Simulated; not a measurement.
# Y2SiSe: a trial structure relaxed

The task: take a trial cell of Y2SiSe to zero force and stress.

Method: DFT PBE, scalar-relativistic, plane waves, PAW.

### Step 1. The starting structure

It takes space group P-6m2 (No. 187, hexagonal). Conventional cell: a = 3.858 Å, b = 3.858 Å, c = 7.080 Å, α = 90.00°, β = 90.00°, γ = 120.00°. Y (site symmetry 3m) is surrounded by 3 Si at 2.85 Å and 3 Se at 2.85 Å. Around Si (site symmetry -6m2) lie 3 Se at 2.23 Å and 6 Y at 2.85 Å. Around Se (site symmetry -6m2) lie 3 Si at 2.23 Å and 6 Y at 2.85 Å.

As a file:

```
CELL_PARAMETERS angstrom
3.85761 0.00000 0.00000
-1.92881 3.34079 0.00000
0.00000 0.00000 7.08020
ATOMIC_POSITIONS crystal
Y 0.33333 0.66667 0.24795
Y 0.33333 0.66667 0.75205
Si 0.66667 0.33333 0.50000
Se 0.00000 0.00000 0.50000
```

Recipe of the guess: random cell by space group and Wyckoff sites (P-6m2, No. 187). The dimensions are guesses.

### Step 2. A first look at the guess

Input file input.yaml:

```yaml
crystal:
  lattice:
    - [3.85761379, 0.0, 0.0]
    - [-1.9288069, 3.34079154, 0.0]
    - [0.0, 0.0, 7.08020035]
  atoms:
    - { symbol: "Y", position: [0.33333333, 0.66666667, 0.24795081] }
    - { symbol: "Y", position: [0.33333333, 0.66666667, 0.75204919] }
    - { symbol: Si, position: [0.66666667, 0.33333333, 0.5] }
    - { symbol: Se, position: [0.0, 0.0, 0.5] }
basis:
  ecutwfc: 420
kpoints:
  mp_grid: { grid: [6, 6, 4] }
hamiltonian:
  xc: pbe
scf:
  occupations: { method: gaussian, width: 0.1 }
  lower_state_search: "off"
output:
  forces: true
  stress: true
  eigenvalues: true
```

Launch:

```sh
dft run input.yaml --threads 1 --pin off --max-ram 2560MiB --backend cpu --events-out ev --progress --plain --runs-dir out
```

The log of the run, shortened:

```text
Warning: RAYON_NUM_THREADS=1 ignored (pool sized by the plan → 1); use --threads N
[...]
Pseudopotentials: kind: paw
Pseudopotential: Y, paw, valence charge 11, recommended cutoff 420 eV (normal), Y.paw
Pseudopotential: Si, paw, valence charge 4, recommended cutoff 420 eV (normal), Si.paw
Pseudopotential: Se, paw, valence charge 16, recommended cutoff 420 eV (normal), Se.paw
Functional definition: PBE
[...]
Crystal: 4 atoms, lattice volume = 91.246 Å³
Basis set: ecut = 420 eV, 1799 PW (Γ), exchange–correlation on 54×54×96 points (8 copies of the dense FFT grid, shifted against one another)
Bands: 26, of which v1, the nominal top of the filled ones, is band 21 counted from 1 (20 counted from 0)
Symmetry: 12 space group operations
[...]
SCF converged after 8 iterations
Free energy (F): -13801.715864 eV
[...]
E sigma→0 (E₀):  -13801.710963 eV
Entropy (-TS):   -0.009802 eV (-2.450 meV/atom)
Fermi energy:    11.609128 eV
[...]
--- Forces (eV/Å), atoms counted from 1 ---
  atom   1  Y     -0.00000000    -0.00000000    -1.04710322
  atom   2  Y     -0.00000000    -0.00000000     1.04710322
  atom   3  Si    -0.00000000    -0.00000000     0.00000000
  atom   4  Se     0.00000000     0.00000000    -0.00000000
[...]
--- Stress (GPa, compression-positive) ---
       25.973099       0.000000      -0.000000
        0.000000      25.973099       0.000000
       -0.000000       0.000000       4.407893
  P = ⅓ Tr σ = 18.7847 GPa (187.847 kbar)
--- Band table (eV; the first three rows and the last of 21) ---
[... band rows left out ...]
[...]
```

Run time: 5.5 s. Hardware: 1 thread of Intel Xeon Platinum 8375C at 2.90GHz (Ice Lake), shared host; peak memory 0.37 GiB.

From the probe: pressure 18.8 GPa, largest force 1.05 eV/Å, gap on this mesh none (metal). A guess like this is first relaxed loosely on the coarse mesh.

(Continued in part 2 of 3.)
